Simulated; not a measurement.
# YCrO4 (zircon): the structure under pressure, part 2 of 3

Aim: for YCrO4 (zircon), follow the structure under pressure.

DFT PBEsol, scalar-relativistic, plane waves, PAW. The steps go on from the part before.

**3. Cell and atoms relaxed at 4 GPa**

It takes the final geometry of step 2.

Input file input.yaml:

```yaml
crystal:
  lattice:
    - [-3.5435641821, 3.5435641821, 3.0999183647]
    - [3.5435641821, -3.5435641821, 3.0999183647]
    - [3.5435641821, 3.5435641821, -3.0999183647]
  atoms:
    - { symbol: "Y", position: [0.875, 0.125, 0.75] }
    - { symbol: "Y", position: [0.125, 0.875, 0.25] }
    - { symbol: Cr, position: [0.625, 0.375, 0.25], spin: 1.0 }
    - { symbol: Cr, position: [0.375, 0.625, 0.75], spin: 1.0 }
    - { symbol: O, position: [0.6340000827, 0.2005963081, 0.4334037746] }
    - { symbol: O, position: [0.3659999173, 0.7994036919, 0.5665962254] }
    - { symbol: O, position: [0.2005963081, 0.2671925335, 0.5665962254] }
    - { symbol: O, position: [0.7994036919, 0.7328074665, 0.4334037746] }
    - { symbol: O, position: [0.2671925335, 0.2005963081, 0.0665962254] }
    - { symbol: O, position: [0.7328074665, 0.7994036919, 0.9334037746] }
    - { symbol: O, position: [0.2005963081, 0.6340000827, 0.9334037746] }
    - { symbol: O, position: [0.7994036919, 0.3659999173, 0.0665962254] }
magnetization:
  spin_polarized: true
scf:
  occupations: { method: gaussian, width: 0.02 }
output:
  forces: true
  stress: true
  eigenvalues: true
  populations: true
hamiltonian:
  xc: pbesol
basis:
  ecutwfc: 520
kpoints:
  mp_grid: { grid: [4, 4, 4] }
relax:
  f_tol: 0.005
  max_steps: 60
  cell: { stress_tol: 0.03, p_target: 4 }
```

Command:

```sh
$ dft run input.yaml --threads 4 --pin off --max-ram 10240MiB --backend cpu --events-out ev --progress --plain --runs-dir out
```

Log:

```text
Warning: RAYON_NUM_THREADS=4 ignored (pool sized by the plan → 4); use --threads N
Engine: dft, x86_64-unknown-linux-gnu
Pseudopotentials: kind: paw
Pseudopotential: Y, paw, valence charge 11, recommended cutoff 420 eV (normal), Y.paw
Pseudopotential: Cr, paw, valence charge 14, recommended cutoff 420 eV (normal), Cr.paw
Pseudopotential: O, paw, valence charge 6, recommended cutoff 420 eV (normal), O.paw
Functional definition: PBEsol
  exchange = pbesol_x
  correlation = pbesol_c
Crystal: 12 atoms, lattice volume = 155.701 Å³
Basis set: ecut = 520 eV, 4191 PW (Γ), exchange–correlation on 90×90×90 points (8 copies of the dense FFT grid, shifted against one another)
Bands: 62, of which v1, the nominal top of the filled ones, is band 49 counted from 1 (48 counted from 0)
Symmetry: 16 space group operations
Space group: I41/amd (ITA 141), of the structure as read, at distance tolerance 5.4e-5 Å
Magnetic group: BNS 141.551 (UNI 1211), of the structure as read, at distance tolerance 5.4e-5 Å
k-points: 13 of 64
Non-local potential: Y, projectors of the file, l = 0: 3, l = 1: 2, l = 2: 2, l = 3: 1
Non-local potential: Cr, projectors of the file, l = 0: 3, l = 1: 2, l = 2: 3, l = 3: 1
Non-local potential: O, projectors of the file, l = 0: 2, l = 1: 2, l = 2: 1
PAW form: soft (Blöchl's): semilocal exchange-correlation on the pseudo side does not see the compensation charge
PAW frozen core: Y, regenerated for the run's functional, and the local potential with it (the file was generated under x = pbe(κ = 0.804, μ = 0.2195149727645171), c = pbe(β = 0.06672455060314922))
PAW frozen core: Cr, regenerated for the run's functional, and the local potential with it (the file was generated under x = pbe(κ = 0.804, μ = 0.2195149727645171), c = pbe(β = 0.06672455060314922))
PAW frozen core: O, regenerated for the run's functional, and the local potential with it (the file was generated under x = pbe(κ = 0.804, μ = 0.2195149727645171), c = pbe(β = 0.06672455060314922))
PAW one-centre angular grid: Y, 590 points (default); XC on 64 Gauss nodes
PAW one-centre angular grid: Cr, 590 points (default); XC on 64 Gauss nodes
PAW one-centre angular grid: O, 110 points (default); XC on 64 Gauss nodes
Initial density: superposition of atomic densities (chi_scale 0.1, normalization cell, long waves kept (reshape's long-wave potential 0.00 eV rms))
Starting moments: Σ|m| = 2 μB on 2 of 12 sites
Initial wavefunctions: pseudopotential atomic-orbital guess
Functional: x = pbesol(κ = 0.804, μ = 0.12345679012345678), c = pbesol(β = 0.046)
SCF iter   1: F=—  HF=-18792.442454 eV  |F-HF|=—  |Δ(HF+E_count)|=         —  Δρ=4.49e-2 (↑4.07e-2 ↓4.49e-2)  dr2=1.38e1  dr2_m=1.30e-1  M=1.969 μB ∫|m|=2.097 μB  β_m=0.30  ethr=3.10e-3  ⟨swp⟩=5.3  Hψ=5386  notcnv=0  defer=3
Mixer restart at iter 1: flushing history
preconditioner: auto → Kerker (q_TF=auto, 2.526 Å⁻¹)  [metal: Δε(μ)=0.008 eV  Ē_g=13.388 eV  σ=0.020 eV  W_gap=0.21  n_scr=46 (ndim 8)  ℏωp=26.3 eV  f_vac=0.000  D(μ)=24.27/eV (n_scr^D=364)]
spin=Collinear: Kerker preconditioning applied to the charge; magnetization (m = ρ↑ − ρ↓) channel mixes plain (no charge-response kernel on spin).
SCF iter   2: F=—  HF=-18788.622304 eV  |F-HF|=—  |Δ(HF+E_count)|=    3.82e0  Δρ=2.50e-2 (↑2.27e-2 ↓2.50e-2)  dr2=4.34e0  dr2_m=9.38e-2  M=1.969 μB ∫|m|=2.117 μB  β_m=0.43  ethr=3.10e-3  ⟨swp⟩=2.9  Hψ=3347  notcnv=0  defer=169
SCF iter   3: F=—  HF=-18787.044984 eV  |F-HF|=—  |Δ(HF+E_count)|=    1.58e0  Δρ=1.23e-2 (↑1.23e-2 ↓1.04e-2)  dr2=9.48e-1  dr2_m=2.20e-2  M=1.981 μB ∫|m|=2.158 μB  β_m=0.67  ethr=3.10e-3  ⟨swp⟩=2.0  Hψ=1968  notcnv=0  defer=164
SCF iter   4: F=—  HF=-18787.067647 eV  |F-HF|=—  |Δ(HF+E_count)|=   2.27e-2  Δρ=4.05e-3 (↑4.05e-3 ↓3.86e-3)  dr2=1.75e-1  dr2_m=5.70e-4  M=2.000 μB ∫|m|=2.193 μB  β_m=0.84  ethr=9.68e-4  ⟨swp⟩=2.2  Hψ=2833  notcnv=0  defer=167
SCF iter   5: F=—  HF=-18787.053483 eV  |F-HF|=—  |Δ(HF+E_count)|=         —  Δρ=1.97e-3 (↑1.94e-3 ↓1.97e-3)  dr2=2.97e-2  dr2_m=3.55e-5  M=2.000 μB ∫|m|=2.198 μB  β_m=0.84  ethr=1.79e-4  ⟨swp⟩=2.4  Hψ=2631  notcnv=0  defer=164
Mixer restart at iter 5: flushing history
SCF iter   6: F=—  HF=-18787.056661 eV  |F-HF|=—  |Δ(HF+E_count)|=   3.18e-3  Δρ=1.35e-3 (↑1.35e-3 ↓1.16e-3)  dr2=1.28e-2  dr2_m=2.85e-5  M=2.000 μB ∫|m|=2.195 μB  β_m=0.88  ethr=3.03e-5  ⟨swp⟩=2.1  Hψ=2638  notcnv=0  defer=164
SCF iter   7: F=—  HF=-18787.058775 eV  |F-HF|=—  |Δ(HF+E_count)|=   2.11e-3  Δρ=6.37e-4 (↑6.37e-4 ↓5.39e-4)  dr2=4.05e-3  dr2_m=1.52e-5  M=2.000 μB ∫|m|=2.196 μB  β_m=0.93  ethr=1.30e-5  ⟨swp⟩=2.2  Hψ=3016  notcnv=0  defer=164
SCF iter   8: F=—  HF=-18787.059569 eV  |F-HF|=—  |Δ(HF+E_count)|=   7.94e-4  Δρ=5.44e-4 (↑5.44e-4 ↓4.70e-4)  dr2=1.86e-3  dr2_m=6.52e-6  M=2.000 μB ∫|m|=2.195 μB  β_m=0.81  ethr=4.13e-6  ⟨swp⟩=2.0  Hψ=3008  notcnv=0  defer=164
SCF iter   9: F=—  HF=-18787.059374 eV  |F-HF|=—  |Δ(HF+E_count)|=   1.95e-4  Δρ=4.12e-4 (↑4.12e-4 ↓3.77e-4)  dr2=8.84e-4  dr2_m=2.34e-6  M=2.000 μB ∫|m|=2.195 μB  β_m=0.91  ethr=1.90e-6  ⟨swp⟩=2.0  Hψ=3008  notcnv=0  defer=164
SCF iter  10: F=—  HF=-18787.059542 eV  |F-HF|=—  |Δ(HF+E_count)|=   1.68e-4  Δρ=2.01e-4 (↑2.01e-4 ↓1.74e-4)  dr2=2.31e-4  dr2_m=4.62e-7  M=2.000 μB ∫|m|=2.195 μB  β_m=0.93  ethr=9.02e-7  ⟨swp⟩=1.5  Hψ=1638  notcnv=0  defer=164
SCF iter  11: F=—  HF=-18787.059518 eV  |F-HF|=—  |Δ(HF+E_count)|=   2.42e-5  Δρ=3.29e-5 (↑3.29e-5 ↓2.90e-5)  dr2=5.74e-6  dr2_m=9.21e-8  M=2.000 μB ∫|m|=2.194 μB  β_m=0.97  ethr=2.36e-7  ⟨swp⟩=2.2  Hψ=2273  notcnv=0  defer=164
SCF iter  12: F=—  HF=-18787.059532 eV  |F-HF|=—  |Δ(HF+E_count)|=   1.40e-5  Δρ=6.76e-6 (↑6.76e-6 ↓3.53e-6)  dr2=9.28e-8  dr2_m=1.19e-8  M=2.000 μB ∫|m|=2.194 μB  β_m=0.86  ethr=5.86e-9  ⟨swp⟩=2.2  Hψ=2727  notcnv=0  defer=164
SCF iter  13: F=—  HF=-18787.059532 eV  |F-HF|=—  |Δ(HF+E_count)|=   2.05e-8  Δρ=2.70e-6 (↑2.70e-6 ↓1.29e-6)  dr2=1.37e-8  dr2_m=2.08e-9  M=2.000 μB ∫|m|=2.194 μB  β_m=0.93  ethr=9.47e-11  ⟨swp⟩=2.3  Hψ=2580  notcnv=0  defer=164
SCF iter  14: F=-18787.059532 eV  HF=-18787.059532 eV  |F-HF|=8.37e-11  |Δ(HF+E_count)|=   1.14e-8  Δρ=7.53e-7 (↑7.53e-7 ↓2.42e-7)  dr2=6.97e-10  dr2_m=1.86e-10  M=2.000 μB ∫|m|=2.194 μB  ethr=1.40e-11  ⟨swp⟩=8.7  Hψ=6120  notcnv=0
SCF 1 converged in 14 iterations: F = -18787.059532 eV  dr2 = 6.97e-10
relax step   1: F+E_penalty+E_count = -18787.05953164 eV  Δ(F+E_penalty+E_count) = +0.000e0 eV  max|allowed force component| = 4.011e-3 eV/Å  Δτ_max = 0.0000 Å  P = -0.008 GPa  Ω = 155.701 Å³  (14 SCF iters, dr2 threshold 1.00e-7 eV, accepted)
[... from here on, the SCF cycles and remarks between the steps are left out ...]
relax step   2: F+E_penalty+E_count = -18786.95918641 eV  Δ(F+E_penalty+E_count) = +1.003e-1 eV  max|allowed force component| = 1.941e-1 eV/Å  Δτ_max = 0.0165 Å  P = +4.984 GPa  Ω = 150.077 Å³  energy of the carried Pulay correction = +8.871e-4 eV  (11 SCF iters, dr2 threshold 1.20e-6 eV, accepted)
relax step   3: F+E_penalty+E_count = -18787.01206427 eV  Δ(F+E_penalty+E_count) = -5.288e-2 eV  max|allowed force component| = 2.569e-2 eV/Å  Δτ_max = 0.0085 Å  P = +3.827 GPa  Ω = 151.607 Å³  energy of the carried Pulay correction = +6.375e-4 eV  (9 SCF iters, dr2 threshold 1.20e-6 eV, accepted)
relax step   4: F+E_penalty+E_count = -18787.00940342 eV  Δ(F+E_penalty+E_count) = +2.661e-3 eV  max|allowed force component| = 8.921e-3 eV/Å  Δτ_max = 0.0009 Å  P = +3.982 GPa  Ω = 151.491 Å³  energy of the carried Pulay correction = +6.550e-4 eV  (7 SCF iters, dr2 threshold 1.02e-7 eV, accepted)
relax step   5: F+E_penalty+E_count = -18787.00883333 eV  Δ(F+E_penalty+E_count) = +5.701e-4 eV  max|allowed force component| = 1.338e-2 eV/Å  Δτ_max = 0.0022 Å  P = +3.943 GPa  Ω = 151.467 Å³  energy of the carried Pulay correction = +6.579e-4 eV  (8 SCF iters, dr2 threshold 4.97e-9 eV, accepted)
relax step   6: F+E_penalty+E_count = -18787.00871132 eV  Δ(F+E_penalty+E_count) = +1.220e-4 eV  max|allowed force component| = 6.478e-4 eV/Å  Δτ_max = 0.0006 Å  P = +3.999 GPa  Ω = 151.460 Å³  energy of the carried Pulay correction = +6.596e-4 eV  (8 SCF iters, dr2 threshold 5.33e-8 eV, accepted)
relax step   7: F+E_penalty+E_count = -18787.00802977 eV  Δ(F+E_penalty+E_count) = +6.816e-4 eV  max|allowed force component| = 4.504e-4 eV/Å  Δτ_max = 0.0000 Å  P = +4.003 GPa  Ω = 151.460 Å³  stress off target by 8.29e-3 GPa  SCF on the basis re-selected at this cell (its energy is not comparable with the rows above)  (11 SCF iters)
basis re-selected at this cell: Δ(F+E_penalty+E_count) = +6.816e-4 eV, ΔP = +0.004 GPa vs the last step (what re-selecting the basis moved, of the pressure what is left beyond the Pulay correction that the steps carried, after the strain that the cell walked since its last selection, with what the two solves' SCF thresholds leave and, on support functions, any second-order correction that the steps lacked; it is no measure of the basis error at this ecutwfc). This SCF's stress stands 8.29e-3 GPa from its target on what of the cell is left free (relax.cell.stress_tol is 3.00e-2 GPa) and its largest allowed force component is 4.50e-4 eV/Å (relax.f_tol is 5.00e-3 eV/Å): within both
an SCF from antiferromagnetic starting moments (0.00, 0.00, -2.00, 2.00, 0.00, 0.00, 0.00, 0.00, 0.00, 0.00, 0.00, 0.00 Bohr magnetons, atom by atom) was not made, so that it is not known whether that order lies lower: the deck asks for what bars it, or types moments that do (magnetization.spin_polarized, in the input reference, names some of the keys), or the run goes by scf.lower_state_search: light, the default, which as a rule tries one only behind a close that has lost an order of both signs, or on which an open d or half-filled 4f shell of a PAW file has lost a moment that was set nearer to Hund's than to what is left; or, under a Hubbard U, one that names an f shell that the input leaves bare beside given moments, or a larger moment for a shell of low spin that is given one. standard, with a start from the atoms, tries one behind each close (in a relaxation, ahead of its steps or at their end). To set out from that order, type those moments (crystal.atoms[].spin; where shells were raised to Hund's moment, beside crystal.symmetry.detect: false) under scf.lower_state_search: light. The bands of the close that named these starting moments, or of the one ahead of a search that led to it (under cold or Methfessel-Paxton smearing those of the Gaussian ahead of it) read a cost of +65.44 meV for the turn to them, carried on from a small turn (+65.44 by the pairs of d shells alone)
SCF converged after 11 iterations
Magnetization: 1.9965 μB (49.9982 up, 48.0018 down)
Absolute magnetization: 2.1915 μB (∫|ρ↑−ρ↓|, with the PAW one-centre terms)
Spin contamination: 0.0262 ħ² per cell (⟨S²⟩ above its minimum at these occupations)
Per-site moments (μB) at R_I (Å): [(0.012084127541986673, 0.9319323592538875), (0.012084127541986713, 0.9319323592538877), (0.715122812726931, 0.6944870800939755), (0.7151228127269309, 0.6944870800939755), (0.0038348707690340905, 0.6944870800939756), (0.0038348707690341035, 0.6944870800939761), (0.003834870769033938, 0.6944870800939758), (0.003834870769033901, 0.6944870800939758), (0.0038348707690340164, 0.6944870800939755), (0.0038348707690340125, 0.6944870800939755), (0.003834870769034007, 0.6944870800939755), (0.0038348707690339947, 0.6944870800939763)]
Free energy (F): -18787.008030 eV
Harris-Foulkes:  -18787.008030 eV  (|F-HF|=1.09e-11)
Internal energy: -18787.004930 eV  (E = F + TS)
E sigma→0 (E₀):  -18787.006480 eV
Entropy (-TS):   -0.003099 eV (-0.258 meV/atom)
Fermi energy:    9.316898 eV
--- Per-component energies (eV) ---
  E_band       = -891.697228
  E_kinetic    = 2690.610242
  E_local      = -8253.207819  (includes V_loc(G=0)·N_el)
  E_nonlocal   = 649.570586
  E_hartree    = 3193.711787
  E_xc         = -1203.405485
  E_vxc        = -1499.149221  (∫ρ·V_xc dr)
  E_paw        = -9096.900765  (= ΣΔE_a)
  E_vpaw       = -866.951174  (= ΣTr[D̂ρ^β])
  E_aug_tail   = 0.006425  (compensation charges beyond the density's cutoff)
  E_ewald      = -6768.289750
  E_core_change = 0.899848  (= ΣΔE_core)
  E_smearing   = -0.003099  (= −TS)
  E_closure    = -0.000000  (closes the sum)
  Σ components = -18787.008030   (vs F -18787.008030, Δ=0.00e0)
--- Forces (eV/Å), atoms counted from 1 ---
  atom   1  Y      0.00000000     0.00000000     0.00000000
  atom   2  Y      0.00000000     0.00000000     0.00000000
  atom   3  Cr     0.00000000     0.00000000     0.00000000
  atom   4  Cr     0.00000000    -0.00000000     0.00000000
  atom   5  O      0.00000000     0.00021475     0.00045044
  atom   6  O     -0.00000000    -0.00021475    -0.00045044
  atom   7  O     -0.00021475    -0.00000000     0.00045044
  atom   8  O      0.00021475    -0.00000000    -0.00045044
  atom   9  O     -0.00000000    -0.00021475     0.00045044
  atom  10  O     -0.00000000     0.00021475    -0.00045044
  atom  11  O      0.00021475    -0.00000000     0.00045044
  atom  12  O     -0.00021475    -0.00000000    -0.00045044
  max |Σ_I F_I| component: 4.72e-18 eV/Å
--- Stress (GPa, compression-positive) ---
        4.008289       0.000000       0.000000
        0.000000       4.008289       0.000000
        0.000000      -0.000000       3.993142
  P = ⅓ Tr σ = 4.0032 GPa (40.032 kbar)
--- Band table (eV; the first three rows and the last of 26) ---
  k-point 0 ↑: bands = ["-64.6083", "-64.6079", "-36.2044", "-36.2042", "-36.1188", "-36.1188", "-36.1157", "-36.1157", "-32.5607", "-32.5271", "-13.3171", "-13.3171", "-13.1141", "-12.9056", "-12.7513", "-12.7513", "-10.3515", "-9.6287", "-9.2312", "-9.1908", "-9.1908", "-8.7929", "-8.6893", "-8.6893", "2.1222", "2.4733", "2.6579", "2.6844", "3.0241", "3.0241", "3.3215", "3.4919", "3.4919", "3.6892", "3.6892", "3.8710", "3.9312", "4.3906", "4.5540", "4.8743", "5.2796", "5.2796", "6.1525", "6.1525", "6.1533", "6.1894", "6.1894", "6.6235", "8.4030", "9.0715", "9.4157", "9.5584", "10.0212", "11.1189", "11.3063", "11.3063", "11.7487", "11.7487", "13.2006", "14.0536", "14.1759", "14.1759"]
[... 3 lines left out ...]
--- Relaxed structure (6 steps of the walk, 6 accepted, 1 SCFs on fresh bases) ---
  F+E_penalty+E_count = -18787.00802977 eV   max|allowed force component| = 4.504e-4 eV/Å   (the final SCF, on the basis selected at the relaxed cell)
  cell:  # Å, volume = 151.4604 Å³
    - [-3.505209952797452, 3.505209952797452, 3.081847206973681]
    - [3.505209952797452, -3.505209952797452, 3.081847206973681]
    - [3.505209952797452, 3.505209952797452, -3.081847206973681]
  atoms:
    - { symbol: Y, position: [0.8750000000000001, 0.12500000000000003, 0.7500000000000001] }
    - { symbol: Y, position: [0.125, 0.8750000000000002, 0.25000000000000006] }
    - { symbol: Cr, position: [0.625, 0.3750000000000001, 0.25000000000000006] }
    - { symbol: Cr, position: [0.3750000000000001, 0.6250000000000001, 0.7500000000000002] }
    - { symbol: O, position: [0.6348869198605612, 0.20028361101993725, 0.4346033088406241] }
    - { symbol: O, position: [0.36511308013943866, 0.7997163889800629, 0.565396691159376] }
    - { symbol: O, position: [0.20028361101993727, 0.26568030217931315, 0.565396691159376] }
    - { symbol: O, position: [0.799716388980063, 0.734319697820687, 0.43460330884062415] }
    - { symbol: O, position: [0.26568030217931315, 0.20028361101993725, 0.0653966911593759] }
    - { symbol: O, position: [0.734319697820687, 0.7997163889800631, 0.9346033088406243] }
    - { symbol: O, position: [0.20028361101993733, 0.6348869198605613, 0.9346033088406243] }
    - { symbol: O, position: [0.799716388980063, 0.3651130801394387, 0.06539669115937591] }
--- Löwdin populations: 12 sites ---
  site symbol       q [e]    m [muB]
     0      Y      9.9165     0.0625
     1      Y      9.9165     0.0625
     2     Cr     12.7075     0.8411
     3     Cr     12.7075     0.8411
     4      O      6.5410     0.0154
     5      O      6.5410     0.0154
     6      O      6.5410     0.0154
     7      O      6.5410     0.0154
     8      O      6.5410     0.0154
     9      O      6.5410     0.0154
    10      O      6.5410     0.0154
    11      O      6.5410     0.0154
  spilling = 0.004331 (of n_electrons = 98.000000)
```

Run time: 79 s. Hardware: 4 threads of Intel Xeon Platinum 8488C (Sapphire Rapids), shared host; peak memory 0.93 GiB.

Relaxation path:

| step | energy from step 1 (eV/cell) | largest force component (eV/Å) | pressure (GPa) | volume (Å³) |
| --- | --- | --- | --- | --- |
| 1 | 0.0000 | 0.0040 | -0.01 | 155.70 |
| 2 | 0.1003 | 0.1941 | 4.98 | 150.08 |
| 3 | 0.0475 | 0.0257 | 3.83 | 151.61 |
| 4 | 0.0501 | 0.0089 | 3.98 | 151.49 |
| 5 | 0.0507 | 0.0134 | 3.94 | 151.47 |
| 6 | 0.0508 | 0.0006 | 4.00 | 151.46 |
| 7 | 0.0515 | 0.0004 | 4.00 | 151.46 |

Step 1 is the start. Step 7 repeats the geometry before it on a plane-wave basis chosen anew for that cell, so its energy need not be comparable with the rows above.

Lengths and angles in the start's conventional setting:

«Before» is this run's own start.

|  | before | after | change |
| --- | --- | --- | --- |
| a (Å) | 7.087 | 7.010 | -1.1 % |
| b (Å) | 7.087 | 7.010 | -1.1 % |
| c (Å) | 6.200 | 6.164 | -0.6 % |
| volume (Å³/atom) | 12.98 | 12.62 | -2.7 % |
| shortest distance (Å) | 1.691 | 1.684 | -0.4 % |
| space group (0.01 Å) | I4_1/amd | I4_1/amd | same |

Forces and stress were held to the start's 16 operations: a distortion of lower symmetry was not tested.

Site by site:

```
atom  moment in the atom's sphere (μB)  Löwdin electrons
  Y1                              0.01              9.92
  Y2                              0.01              9.92
 Cr3                              0.72             12.71
 Cr4                              0.72             12.71
  O5                              0.00              6.54
  O6                              0.00              6.54
  O7                              0.00              6.54
  O8                              0.00              6.54
  O9                              0.00              6.54
 O10                              0.00              6.54
 O11                              0.00              6.54
 O12                              0.00              6.54
```

The Löwdin counts miss 0.42 of the 98 electrons, which the atomic orbitals do not span, so they are no charges.

(Part 2 of 3 ends here.)
